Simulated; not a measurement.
**A two-dimensional sheet of C of the honeycomb type: a line through an energy map**

Program: an electronic-structure code. Level of theory: DFT r2SCAN, scalar-relativistic, plane waves, PAW. These are calculated values, not measurements.

## Step 1: The structure to begin with

It takes space group P6/mmm (No. 191, hexagonal). The conventional cell has a = 2.273 Å, b = 2.273 Å, c = 28.000 Å, α = 90.00°, β = 90.00°, γ = 120.00°. C (site symmetry -6m2) has 3 C at 1.31 Å as nearest neighbours.

As a file:

```
C
1.0
     2.27300    0.00000    0.00000
    -1.13650    1.96848    0.00000
     0.00000    0.00000   28.00000
C
2
Cartesian
  0.0000 1.3123 14.0000
  1.1365 0.6562 14.0000
```


## Step 2: The scan

Atoms count from 1 in the order of the input.

The lattice constant and the buckling of a sheet are varied, nothing relaxed.

The axes are (1) lattice constant a of the sheet (both vectors scaled alike): 8 values from 2.210 to 2.652 Å; (2) buckling: height of C1 above C2: 8 values from 0.000 to 1.000 Å.

Nothing else is relaxed. Points are written as (first, second).

## Step 3: The run at (2.273 Å, 0.000 Å)

Along c the cell is not periodic, so the sheet has no images above or below.

Input file input.yaml:

```yaml
crystal:
  lattice:
    - [2.273, 0.0, 0.0]
    - [-1.1365, 1.9684757428, 0.0]
    - [0.0, 0.0, 28.0]
  atoms:
    - { symbol: C, position: [0.3333333333, 0.6666666667, 0.5] }
    - { symbol: C, position: [0.6666666667, 0.3333333333, 0.5] }
  periodic: [true, true, false]
basis:
  ecutwfc: 500
kpoints:
  mp_grid: { grid: [21, 21, 1] }
hamiltonian:
  xc: r2scan
scf:
  occupations: { method: gaussian, width: 0.1 }
output:
  forces: true
  stress: true
  eigenvalues: true
```

Launch:

```
dft run input.yaml --threads 4 --pin off --max-ram 12288MiB --backend cpu --events-out ev --progress --plain --runs-dir out
```

Q: Estimate wall time and peak memory on 4 threads of AMD EPYC 9R45 (Zen 5), shared host.

About 1 s, with a peak of 0.74 GiB.
